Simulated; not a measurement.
# BH₃STe: an energy map over angle B1–Te2–S3 and dihedral B1–Te2–S3–H6, part 2 of 2

Aim: map the energy of BH₃STe, SMILES B[Te]S over two coordinates, and find its wells, ridges and stiffness.

RHF-MP2, frozen core/def2-TZVP.

## (5) Grid point (108.0°, −180°)

File input.yaml:

```yaml
crystal:
  periodic: [false, false, false]
  atoms:
    - { symbol: B, position_ang: [-1.191558, 0.34667, -0.847299] }
    - { symbol: Te, position_ang: [-0.724135, -0.658836, 0.92137] }
    - { symbol: S, position_ang: [1.645034, -0.974721, 0.987739] }
    - { symbol: H, position_ang: [-2.348019, 0.550833, -1.040724] }
    - { symbol: H, position_ang: [-0.324564, 0.668801, -1.590382] }
    - { symbol: H, position_ang: [1.653115, -1.609264, 2.167053] }
basis:
  gaussian: { orbitals: def2-TZVP }
hamiltonian:
  xc: hf
output:
  forces: true
correlation:
  method: mp2
```

Launch:

```sh
> dft run input.yaml --threads 1 --pin off --max-ram 2560MiB --backend cpu --events-out ev --progress --plain --runs-dir out
```

The log of the run:

```text
Warning: RAYON_NUM_THREADS=1 ignored (pool sized by the plan → 1); use --threads N
Engine: dft, aarch64-unknown-linux-gnu
Functional definition: HF
  exchange = exact_x
  correlation = 0
1046 factors; integrals over basis functions are off by at most 1.0e-3 eV
mean field evaluation 1: about -18801.1402 eV, gradient 1.7e1 eV
mean field evaluation 2: about -18801.3214 eV, gradient 1.7e1 eV
mean field evaluation 4: about -18802.6431 eV, gradient 3.1e0 eV
mean field evaluation 8: about -18802.6906 eV, gradient 2.9e-1 eV
mean field evaluation 16: about -18802.6918 eV, gradient 1.5e-6 eV
mean field -18802.69177376 eV, -690.9861777634 hartree, gradient 1.5e-6 eV, S^2 0.000000; 1 other end points of the search recorded, 0 dependent functions left out
10 core orbitals not correlated: weight in the atoms' cores, before any rotation towards them, 1.000 or more for the frozen orbitals, at most 0.000 for the correlated occupied ones
reference -18802.69177376 eV, -690.9861777634 hartree; 14, 14 occupied and 112, 112 virtual orbitals, 1046 factors
second order -19.97681440 eV of doubles, -0.00000000 eV of singles
the calculation of the forces begins
Total energy: -18822.66858816 eV, -691.7203121517 hartree
Atom 0 at    -1.191558     0.346670    -0.847299 Å, force     0.598294    -0.128221     0.067824 eV/Å
Atom 1 at    -0.724135    -0.658836     0.921370 Å, force    -0.656165    -0.076011     0.232892 eV/Å
Atom 2 at     1.645034    -0.974721     0.987739 Å, force     0.310966     0.198623    -0.406446 eV/Å
Atom 3 at    -2.348019     0.550833    -1.040724 Å, force     0.023577    -0.061206     0.175779 eV/Å
Atom 4 at    -0.324564     0.668801    -1.590382 Å, force    -0.033585     0.035598    -0.072988 eV/Å
Atom 5 at     1.653115    -1.609264     2.167053 Å, force    -0.243087     0.031216     0.002940 eV/Å
Dipole moment:    -0.084828    -0.098197     0.202815 e Å
```

Run time: 15 s. Hardware: 1 thread of Arm Neoverse N1, shared host; peak memory 0.32 GiB.

Energy on the map's scale: 3.4 kcal/mol.

## (6) Grid point (99.7°, 90°)

File input.yaml:

```yaml
crystal:
  periodic: [false, false, false]
  atoms:
    - { symbol: B, position_ang: [-0.894634, 0.34144, -0.902936] }
    - { symbol: Te, position_ang: [-0.724135, -0.658836, 0.92137] }
    - { symbol: S, position_ang: [1.645034, -0.974721, 0.987739] }
    - { symbol: H, position_ang: [-2.000678, 0.618862, -1.243817] }
    - { symbol: H, position_ang: [0.079179, 0.590372, -1.533287] }
    - { symbol: H, position_ang: [1.906653, 0.177116, 1.618864] }
basis:
  gaussian: { orbitals: def2-TZVP }
hamiltonian:
  xc: hf
output:
  forces: true
correlation:
  method: mp2
```

Launch:

```sh
> dft run input.yaml --threads 1 --pin off --max-ram 2560MiB --backend cpu --events-out ev --progress --plain --runs-dir out
```

The log of the run:

```text
Warning: RAYON_NUM_THREADS=1 ignored (pool sized by the plan → 1); use --threads N
Engine: dft, aarch64-unknown-linux-gnu
Functional definition: HF
  exchange = exact_x
  correlation = 0
1044 factors; integrals over basis functions are off by at most 8.9e-4 eV
mean field evaluation 1: about -18801.3449 eV, gradient 1.6e1 eV
mean field evaluation 2: about -18801.5320 eV, gradient 1.7e1 eV
mean field evaluation 4: about -18802.8069 eV, gradient 3.0e0 eV
mean field evaluation 8: about -18802.8500 eV, gradient 2.8e-1 eV
mean field evaluation 16: about -18802.8510 eV, gradient 1.8e-6 eV
mean field -18802.85098873 eV, -690.9920288056 hartree, gradient 1.8e-6 eV, S^2 0.000000; 0 other end points of the search recorded, 0 dependent functions left out
10 core orbitals not correlated: weight in the atoms' cores, before any rotation towards them, 1.000 or more for the frozen orbitals, at most 0.000 for the correlated occupied ones
reference -18802.85098873 eV, -690.9920288056 hartree; 14, 14 occupied and 112, 112 virtual orbitals, 1044 factors
second order -19.96376476 eV of doubles, -0.00000000 eV of singles
the calculation of the forces begins
Total energy: -18822.81475349 eV, -691.7256836285 hartree
Atom 0 at    -0.894634     0.341440    -0.902936 Å, force    -0.013510    -0.029332    -0.018086 eV/Å
Atom 1 at    -0.724135    -0.658836     0.921370 Å, force     0.003988     0.006319     0.003497 eV/Å
Atom 2 at     1.645034    -0.974721     0.987739 Å, force     0.004108     0.014114    -0.005628 eV/Å
Atom 3 at    -2.000678     0.618862    -1.243817 Å, force     0.001318     0.016828     0.004957 eV/Å
Atom 4 at     0.079179     0.590372    -1.533287 Å, force     0.000539     0.003055     0.000187 eV/Å
Atom 5 at     1.906653     0.177116     1.618864 Å, force     0.003558    -0.010983     0.015074 eV/Å
Dipole moment:    -0.091060     0.157000     0.106200 e Å
```

Wall time 15 s (1 thread of Arm Neoverse N1, shared host); peak memory 0.33 GiB.

That is 0.037 kcal/mol from the zero.

## (7) All points together

156 points were computed. Energies in kcal/mol, from the relaxed molecule at the same level:

```csv
"dihedral B1–Te2–S3–H6 (°) ↓, angle B1–Te2–S3 (°) →",74.7,78.8,83.0,87.2,91.3,95.5,99.7,103.8,108.0,112.2,116.3,120.5,124.7
150,13.5,8.6,5.2,3.0,1.7,1.1,1.2,1.7,2.8,4.3,6.2,8.6,11.3
120,16.3,10.1,5.8,3.0,1.3,0.5,0.3,0.7,1.6,3.0,4.9,7.2,9.9
90,17.9,11.2,6.5,3.4,1.5,0.4,0.0,0.3,1.1,2.4,4.2,6.4,9.0
60,19.2,12.4,7.7,4.5,2.4,1.3,0.8,1.0,1.7,2.9,4.5,6.6,9.2
30,24.3,15.6,9.7,5.9,3.7,2.3,1.8,1.9,2.6,3.7,5.3,7.3,9.8
0,29.4,18.3,11.1,6.7,4.2,2.7,2.2,2.3,2.9,4.1,5.6,7.7,10.1
−30,24.0,15.4,9.6,5.9,3.6,2.3,1.8,1.9,2.5,3.7,5.3,7.3,9.8
−60,19.1,12.3,7.6,4.4,2.4,1.2,0.8,0.9,1.6,2.9,4.5,6.6,9.2
−90,17.9,11.2,6.5,3.4,1.5,0.4,0.1,0.3,1.1,2.5,4.2,6.4,9.1
−120,16.3,10.2,5.9,3.1,1.5,0.6,0.4,0.8,1.7,3.1,5.0,7.3,10.0
−150,13.5,8.7,5.3,3.1,1.8,1.2,1.3,1.8,2.9,4.4,6.3,8.6,11.4
−180,12.0,7.8,4.9,3.0,2.0,1.5,1.7,2.3,3.4,5.0,6.9,9.3,12.0
```

The largest force on an atom (eV/Å) at each point:

| dihedral B1–Te2–S3–H6 (°) ↓, angle B1–Te2–S3 (°) → | 74.7 | 78.8 | 83.0 | 87.2 | 91.3 | 95.5 | 99.7 | 103.8 | 108.0 | 112.2 | 116.3 | 120.5 | 124.7 |
| --- | --- | --- | --- | --- | --- | --- | --- | --- | --- | --- | --- | --- | --- |
| 150 | 1.63 | 1.24 | 0.91 | 0.62 | 0.37 | 0.19 | 0.21 | 0.39 | 0.63 | 0.90 | 1.17 | 1.46 | 1.75 |
| 120 | 1.98 | 1.40 | 1.03 | 0.71 | 0.44 | 0.20 | 0.10 | 0.29 | 0.52 | 0.79 | 1.06 | 1.36 | 1.65 |
| 90 | 2.26 | 1.55 | 1.11 | 0.79 | 0.51 | 0.25 | 0.04 | 0.22 | 0.46 | 0.73 | 1.01 | 1.30 | 1.59 |
| 60 | 2.23 | 1.58 | 1.13 | 0.82 | 0.56 | 0.33 | 0.17 | 0.24 | 0.46 | 0.71 | 0.99 | 1.27 | 1.57 |
| 30 | 2.39 | 1.73 | 1.24 | 0.88 | 0.61 | 0.39 | 0.28 | 0.31 | 0.48 | 0.72 | 0.98 | 1.26 | 1.56 |
| 0 | 2.81 | 1.97 | 1.39 | 0.98 | 0.69 | 0.47 | 0.37 | 0.37 | 0.51 | 0.73 | 0.98 | 1.26 | 1.55 |
| −30 | 2.36 | 1.71 | 1.23 | 0.87 | 0.60 | 0.38 | 0.28 | 0.32 | 0.48 | 0.72 | 0.98 | 1.26 | 1.56 |
| −60 | 2.22 | 1.57 | 1.12 | 0.81 | 0.54 | 0.30 | 0.12 | 0.23 | 0.46 | 0.72 | 0.99 | 1.28 | 1.57 |
| −90 | 2.26 | 1.55 | 1.11 | 0.78 | 0.51 | 0.25 | 0.04 | 0.22 | 0.47 | 0.73 | 1.01 | 1.30 | 1.60 |
| −120 | 1.97 | 1.40 | 1.03 | 0.72 | 0.45 | 0.22 | 0.15 | 0.31 | 0.52 | 0.79 | 1.07 | 1.36 | 1.66 |
| −150 | 1.62 | 1.24 | 0.90 | 0.62 | 0.38 | 0.21 | 0.23 | 0.40 | 0.64 | 0.90 | 1.18 | 1.46 | 1.75 |
| −180 | 1.53 | 1.17 | 0.85 | 0.58 | 0.35 | 0.23 | 0.29 | 0.47 | 0.70 | 0.96 | 1.23 | 1.52 | 1.81 |

Energy (kcal/mol) at eleven even steps along the easiest path on the interpolated surface, from (99.7°, 90°): 0.0, 0.2, 0.6, 1.0, 1.4, 1.5, 1.4, 1.1, 0.7, 0.3, 0.0.

## (8) Outcome

The summary covers parts 1 to 2.

| quantity | value |
| --- | --- |
| lowest point | (99.7°, 90°), 0.037 kcal/mol |
| highest computed point | (74.7°, 0°), 29.4 kcal/mol above the lowest |
| largest force on an atom (eV/Å) | 0.04 at (99.7°, 90°) to 2.81 at (74.7°, 0°); 0.04 at the lowest point |
| time for the whole task | 43 min on 1 thread, shared host |

**Reading.** The lowest computed point is at (99.7°, 90°), 0.037 kcal/mol from the relaxed molecule at the same level; the map holds 2 wells of about this depth. The grid shows no well of another kind. The highest computed point, (74.7°, 0°), lies 29.4 kcal/mol above the lowest. On the interpolated surface the easiest way out of the lowest well to the well at (99.7°, −90°) passes a barrier of about 1.5 kcal/mol. Round the minimum the valley is somewhat tilted: raising angle B1–Te2–S3 shifts the best value of dihedral B1–Te2–S3–H6 downwards (coupling k₁₂/√(k₁₁k₂₂) about 0.2).
